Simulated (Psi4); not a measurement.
# AlCl2F (SMILES [F][Al]([Cl])[Cl]) at HF/jun-cc-pVTZ (density fitting, sweep point 8)

Aim: a single-point energy of AlCl2F. 

Program for the calculation: Psi4 1.11.

### 1 The molecule

AlCl2F: 4 atoms, total charge 0, spin state singlet. As SMILES, `[F][Al]([Cl])[Cl]`. The shape comes from GFN2-xTB, which is rough for such elements, and wasn't checked as a minimum.

Bond lengths: Al1–Cl2 2.019 Å, Al1–Cl3 2.019 Å, Al1–F4 1.655 Å. Angles: Cl2–Al1–Cl3 127.3°, Cl2–Al1–F4 116.4°, Cl3–Al1–F4 116.4°.

### 2 The energy at HF/jun-cc-pVTZ (density fitting, sweep point 8)

File calc.in:

```
memory 1600 MB

molecule mol {
  Al    -0.017680    -0.029510    -0.000030
  Cl     1.994930    -0.186520     0.014240
  Cl    -1.111650     1.666840    -0.016240
  F     -0.865600    -1.450810     0.002030
  symmetry c1
}

set {
  puream   true
  scf_type df
}

energy('hf/jun-cc-pVTZ')
print_variables()
```

Run with:

```
$ psi4 -n 1 calc.in calc.out
```

calc.out:

```text
Psi4 1.11 release

   => Loading Basis Set <=

    Name: JUN-CC-PVTZ
    Role: ORBITAL
    Keyword: BASIS

         ---------------------------------------------------------
                                   SCF
                              RHF Reference
                        1 Threads,   1525 MiB Core
         ---------------------------------------------------------

  ==> Geometry <==

    Molecular point group: c1
    Full point group: C1

    Geometry (in Angstrom), charge = 0, multiplicity = 1:

       Center              X                  Y                   Z               Mass
    ------------   -----------------  -----------------  -----------------  -----------------
         AL          -0.138155502848    -0.231427431055     0.000247614271    26.981538530000
         CL           1.874454497152    -0.388437431055     0.014517614271    34.968852682000
         CL          -1.232125502848     1.464922568945    -0.015962385729    34.968852682000
         F           -0.986075502848    -1.652727431055     0.002307614271    18.998403162730

  Running in c1 symmetry.

  Rotational constants: A =      0.16891  B =      0.07367  C =      0.05130 [cm^-1]
  Rotational constants: A =   5063.78270  B =   2208.69261  C =   1537.89995 [MHz]
  Nuclear repulsion =  247.327666045466202

[... 80 lines left out ...]
   @DF-RHF iter SAD: -1259.87438305362662   -1.25987e+03   0.00000e+00
[... 1 line left out ...]
   @DF-RHF iter   2: -1260.65311260458679   -4.41424e-02   1.80310e-03 DIIS/ADIIS
[... 1 line left out ...]
   @DF-RHF iter   4: -1260.67674838096195   -2.40109e-04   4.25357e-05 DIIS
[... 1 line left out ...]
   @DF-RHF iter   6: -1260.67679008853952   -4.02599e-06   3.47451e-06 DIIS
[... 1 line left out ...]
  Energy and wave function converged.
[... 29 lines left out ...]
  @DF-RHF Final Energy: -1260.67679052333642
[... 4 lines left out ...]
    One-Electron Energy =               -2240.6880625846893054
[... 1 line left out ...]
    Total Energy =                      -1260.6767905233364218
[... 13 lines left out ...]
 L = 1.  Multiply by 2.5417464519 to convert [e a0] to [Debye]
 Dipole X            :         -0.2691020            0.4703374            0.2012354
 Dipole Y            :         -0.4501874            0.7882877            0.3381002
 Dipole Z            :          0.0003963           -0.0010839           -0.0006877
 Magnitude           :                                                    0.3934563

 ------------------------------------------------------------------------------------

	total time  =          3 seconds =       0.05 minutes

  Variable Map:
  ----------------------------------------------------------------------------
  "CURRENT ENERGY"           =>   -1260.676790523336
  "CURRENT REFERENCE ENERGY" =>   -1260.676790523336
  "DD SOLVATION ENERGY"      =>       0.000000000000
  "HF KINETIC ENERGY"        =>    1260.725374006498
  "HF POTENTIAL ENERGY"      =>   -2521.402164529834
  "HF TOTAL ENERGY"          =>   -1260.676790523336
  "HF VIRIAL RATIO"          =>       1.999961463865
  "NUCLEAR REPULSION ENERGY" =>     247.327666045466
  "ONE-ELECTRON ENERGY"      =>   -2240.688062584689
  "PCM POLARIZATION ENERGY"  =>       0.000000000000
  "PE ENERGY"                =>       0.000000000000
  "SCF ITERATION ENERGY"     =>   -1260.676790523336
  "SCF ITERATIONS"           =>       7.000000000000
  "SCF TOTAL ENERGY"         =>   -1260.676790523336
  "TWO-ELECTRON ENERGY"      =>     732.683606015887

  Array Variable Map:
  ----------------------------------------------------------------------------
  "CURRENT DIPOLE"           =>       0.201235370513 ... -0.000687661627 1 by 3
  "SCF DIPOLE"               =>       0.201235370513 ... -0.000687661627 1 by 3
  "SCF TOTAL ENERGIES"       =>   -1259.874383053627 ... -1260.676790523336 1 by 8

    Psi4 run time: 0:00:02.68
```

It took 3.6 s on 1 thread of Intel Xeon 6975P-C (Granite Rapids), shared host; peak memory 0.39 GiB.

### 3 What came out

Level: HF/jun-cc-pVTZ (density fitting, sweep point 8).

```
     quantity           value
 total energy  -1260.67679 Eh
dipole moment          1.00 D
  HOMO energy       -13.18 eV
  LUMO energy         0.64 eV
HOMO–LUMO gap        13.82 eV
```
